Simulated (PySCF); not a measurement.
# GeH2Cl− (SMILES [Cl][GeH2-]) at 6 levels

We compute a comparison of 6 runs (MP2/STO-3G, CCSDT(Q)/STO-3G, CCSDT/STO-3G, QCISD(T)/STO-3G, CCSD(T)/STO-3G, FCI/STO-3G) of GeH2Cl−. 

Program for the calculation: PySCF 2.14.0.

4 further runs of the same task are left out: 1 that didn't finish, 3 set aside as unsound or not needed.

## Step 1: Starting point

The species is GeH2Cl− (4 atoms), meant as a singlet with charge -1. As SMILES, `[Cl][GeH2-]`. The Ge2–H4 distance was set to 3.864 Å, away from the relaxed value. At this shape a bond of the SMILES string is far longer than usual.

Bond lengths: Cl1–Ge2 2.321 Å, Ge2–H3 1.756 Å. Angles: Cl1–Ge2–H3 93.9°.

## Step 2: The energy at MP2/STO-3G (run 1)

File geometry.xyz:

```xyz
4

Cl    -3.175962    -0.617561     0.099817
Ge    -1.573682    -1.813891    -1.078443
H     -1.458062    -0.623231    -2.363503
H      1.377880     0.032810     0.598330
```

File input.py:

```python
from pyscf import gto, mp

mol = gto.M(
    atom='geometry.xyz',
    basis='sto-3g',
    spin=0,
    max_memory=1860,
    charge=-1,
    verbose=4,
)

mf = mol.RHF()
mf.conv_tol = 1e-10
mf.kernel()
if not mf.converged:
    mf = mf.newton().run(mf.mo_coeff, mf.mo_occ)

pt = mp.MP2(mf, frozen=14).run()
e_final = pt.e_tot
print('Final energy', e_final)
```

On the command line:

```sh
$ OMP_NUM_THREADS=1 python input.py
```

Standard output:

```text
PySCF version 2.14.0

[... 64 lines left out ...]
converged SCF energy = -2507.11333597046
[... 1 line left out ...]
******** <class 'pyscf.mp.mp2.RMP2'> ********
nocc = 12, nmo = 15
frozen orbitals 14
E(RMP2) = -2507.2180325015  E_corr = -0.10469653104585
E(SCS-RMP2) = -2507.23661326937  E_corr = -0.123277298912534
E_corr(same-spin) = -0.00272139039517601
E_corr(oppo-spin) = -0.101975140650674
Final energy -2507.2180325015015
```

Run time: 0.74 s. Hardware: 1 thread of Arm Neoverse V1, shared host; peak memory 0.12 GiB.

## Step 3: The energy at CCSDT(Q)/STO-3G (run 2)

File mol.xyz:

```xyz
4

Cl    -3.175962    -0.617561     0.099817
Ge    -1.573682    -1.813891    -1.078443
H     -1.458062    -0.623231    -2.363503
H      1.377880     0.032810     0.598330
```

File job.py:

```python
from pyscf import gto, scf, cc

system = gto.M(
    atom='mol.xyz',
    charge=-1,
    verbose=3,
    max_memory=1860,
    basis='sto-3g',
)

myscf = scf.RHF(system)
myscf.conv_tol = 1e-10
myscf.kernel()
if not myscf.converged:
    myscf = myscf.newton().run(myscf.mo_coeff, myscf.mo_occ)

mycc = cc.CCSDT(myscf, frozen=14)
mycc.kernel()
e_bracket, e_q = mycc.ccsdt_q()
e_tot = mycc.e_tot + e_q
print('Final energy', e_tot)
```

On the command line:

```sh
$ OMP_NUM_THREADS=1 python job.py
```

Standard output:

```text
converged SCF energy = -2507.11333597046
_make_eris_incore_RCCSDT

WARN: A large `blksize` is being used, which may cause large memory consumption
      for storing contraction intermediates. If memory is sufficient, consider using
      `pyscf.cc.rccsdt_highm.RCCSDT` instead.

RCCSDT converged
E(RCCSDT) = -2507.287754193906   E_corr = -0.1744182234498524
E_corr(same-spin) = -0.00156894983401354
E_corr(oppo-spin) = -0.172849273615839
_make_eris_incore_RCCSDT
Final energy -2507.28519567909
```

It took 6 s on 1 thread of Arm Neoverse V1, shared host; peak memory 0.1 GiB.

## Step 4: A single-point energy at CCSDT/STO-3G (run 3)

Edit geometry.xyz of step 2 so:

```diff
@@ -1,3 +1,3 @@
 4
-
+ClGeH2
 Cl    -3.175962    -0.617561     0.099817
```

File calc.py:

```python
from pyscf import gto, scf, cc

mol = gto.M(
    atom='geometry.xyz',
    charge=-1,
    max_memory=1860,
    verbose=3,
    basis='sto-3g',
)

mf = scf.RHF(mol)
mf.conv_tol = 1e-10
mf.kernel()
if not mf.converged:
    mf = mf.newton().run(mf.mo_coeff, mf.mo_occ)

mycc = cc.CCSDT(mf, frozen=14)
mycc.kernel()
e_final = mycc.e_tot
print(f'total energy: {e_final:.8f} hartree')
```

On the command line:

```sh
$ OMP_NUM_THREADS=1 python calc.py
```

Standard output:

```text
converged SCF energy = -2507.11333597046
_make_eris_incore_RCCSDT

WARN: A large `blksize` is being used, which may cause large memory consumption
      for storing contraction intermediates. If memory is sufficient, consider using
      `pyscf.cc.rccsdt_highm.RCCSDT` instead.

RCCSDT converged
E(RCCSDT) = -2507.287754193906   E_corr = -0.1744182234498524
E_corr(same-spin) = -0.00156894983401354
E_corr(oppo-spin) = -0.172849273615839
total energy: -2507.28775419 hartree
```

It took 2 s on 1 thread of Arm Neoverse V1, shared host; peak memory 0.1 GiB.

Runs 4 to 5 aren't shown in full; the table further down has their settings and results.

## Step 5: The energy at FCI/STO-3G (run 6)

File run.py:

```python
from pyscf import gto, mcscf
from pyscf import fci

mol = gto.Mole()
mol.atom = 'Cl -3.175962 -0.617561 0.099817; Ge -1.573682 -1.813891 -1.078443; H -1.458062 -0.623231 -2.363503; H 1.377880 0.032810 0.598330'
mol.charge = -1
mol.basis = 'sto-3g'
mol.max_memory = 1860
mol.verbose = 3
mol.build()

mf = mol.RHF()
mf.conv_tol = 1e-10
mf.kernel()
if not mf.converged:
    mf = mf.newton().run(mf.mo_coeff, mf.mo_occ)

cas = mcscf.CASCI(mf, mf.mo_coeff.shape[-1] - 14, (mol.nelec[0] - 14, mol.nelec[1] - 14))  # full CI above the frozen core
cas.fcisolver = fci.direct_spin0.FCI(mol)  # even spin states alone
cas.kernel()
print('<S^2> = %.4f' % cas.fcisolver.spin_square(cas.ci, cas.ncas, cas.nelecas)[0])
energy = cas.e_tot
print('E = %.10f Eh' % energy)
```

On the command line:

```sh
$ OMP_NUM_THREADS=1 python run.py
```

Standard output:

```text
converged SCF energy = -2507.11333597046
CASCI E = -2507.28737487228  E(CI) = -137.072551995009  S^2 = 0.0000000
<S^2> = 0.0000
E = -2507.2873748723 Eh
```

Run time: 6.9 s. Hardware: 1 thread of Arm Neoverse V1, shared host; peak memory 0.16 GiB.

## Step 6: Overview of the runs

```tsv
run	level	energy (Eh)	HOMO energy (eV)	LUMO energy (eV)	HOMO–LUMO gap (eV)	wall time
1	MP2/STO-3G	-2507.218033	3.99	8.53	4.54	0.74 s
2	CCSDT(Q)/STO-3G	-2507.285196	3.99	8.53	4.54	6 s
3	CCSDT/STO-3G	-2507.287754	3.99	8.53	4.54	2 s
4	QCISD(T)/STO-3G	-2507.288899	3.99	8.53	4.54	0.78 s
5	CCSD(T)/STO-3G	-2507.300140	3.99	8.53	4.54	0.93 s
6	FCI/STO-3G	-2507.287375	3.99	8.53	4.54	6.9 s
```

## Step 7: Outcome

```
                                                    quantity           value
                                         run 6: total energy  -2507.28737 Eh
                  run 6: HOMO energy (Hartree–Fock orbitals)         3.99 eV
                  run 6: LUMO energy (Hartree–Fock orbitals)         8.53 eV
run 6: HOMO–LUMO gap (to an unbound level, set by the basis)         4.54 eV
         run 6: correlation energy (14 core orbitals frozen)      -174.0 mEh
```

What this shows: Against full CI in this basis: MP2 +69.3 mEh; CCSDT(Q) +2.2 mEh; CCSDT -0.4 mEh; QCISD(T) -1.5 mEh; CCSD(T) -12.8 mEh. In runs 1, 2, 3, 4, 5, 6 the HOMO lies above zero, so the outermost electron may be held by the basis alone. In runs 1, 2, 3, 4, 5, 6 the basis is minimal, so the values are rough. All runs together took 17 s, the longest 6.9 s.
